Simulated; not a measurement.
# Ga4N4F: the cost of one run

Program: an electronic-structure code. Level of theory: DFT PBE+D3(BJ), scalar-relativistic, plane waves, PAW. These are calculated values, not measurements.

5 further runs of the same task are left out: 1 that didn't finish, 4 set aside as unsound or not needed.

### Step 1. The system as given

Symmetry: P-6m2, No. 187, hexagonal system. Conventional cell: a = 3.207 Å, b = 3.207 Å, c = 28.000 Å, α = 90.00°, β = 90.00°, γ = 120.00°. Ga (site symmetry -6m2) is surrounded by 3 N at 1.85 Å. Around N (site symmetry -6m2) lie 3 Ga at 1.85 Å.

As a file:

```
CELL_PARAMETERS angstrom
3.20666 0.00000 0.00000
-1.60333 2.77705 0.00000
0.00000 0.00000 28.00000
ATOMIC_POSITIONS crystal
Ga 0.33333 0.66667 0.50000
N 0.66667 0.33333 0.50000
```

This sheet was relaxed beforehand with the same method; its gap on the mesh is 2.18 eV.

### Step 3. Plan of the scan

Atoms count from 1 in the order of the input.

F is moved over the surface cell at a fixed height above a rigid substrate; the origin of the map has the adsorbate above Ga1; the height is held at 2.20 Å.

- position of F9 along the first surface vector, from above Ga1: 6 values from 0.000 to 0.833, periodic
- position of F9 along the second surface vector, from above Ga1: 6 values from 0.000 to 0.833, periodic

Nothing else is relaxed. Points are written as (first, second).

The two vectors of the plane (Å): (3.207, 0.000, 0.000); (-1.603, 2.777, 0.000).

(The set-up runs are not shown.)

### Step 4. Grid point (0/6, 0/6) of the map's two axes

Input file input.yaml:

```yaml
crystal:
  lattice:
    - [6.4133177123, -1.0e-10, 0.0]
    - [-3.2066588561, 5.5540960614, 0.0]
    - [0.0, 0.0, 17.0]
  atoms:
    - { symbol: Ga, position: [0.1666666667, 0.3333333333, 0.2352941176] }
    - { symbol: Ga, position: [0.1666666667, 0.8333333333, 0.2352941176] }
    - { symbol: Ga, position: [0.6666666667, 0.3333333333, 0.2352941176] }
    - { symbol: Ga, position: [0.6666666667, 0.8333333333, 0.2352941176] }
    - { symbol: "N", position: [0.3333333333, 0.1666666667, 0.2352941176] }
    - { symbol: "N", position: [0.3333333333, 0.6666666667, 0.2352941176] }
    - { symbol: "N", position: [0.8333333333, 0.1666666667, 0.2352941176] }
    - { symbol: "N", position: [0.8333333333, 0.6666666667, 0.2352941176] }
    - { symbol: F, position: [0.1666666667, 0.3333333333, 0.3647058824], spin: 1.0 }
basis:
  ecutwfc: 420
kpoints:
  mp_grid: { grid: [6, 6, 1] }
hamiltonian:
  xc: pbe
  dispersion: d3bj
scf:
  occupations: { method: gaussian, width: 0.05 }
output:
  forces: true
  eigenvalues: true
  populations: true
magnetization:
  spin_polarized: true
efield:
  axis: 3
  dipole_correction: true
  ramp_width: 0.04
```

The run is started by

```sh
$ dft run input.yaml --threads 1 --pin off --max-ram 3072MiB --backend cpu --events-out ev --progress --plain --runs-dir out
```

Q: Estimate wall time and peak memory on 1 thread of Intel Xeon Platinum 8259CL at 2.50GHz (Skylake/Cascade Lake), shared host.

About 96 s, with a peak of 0.96 GiB.
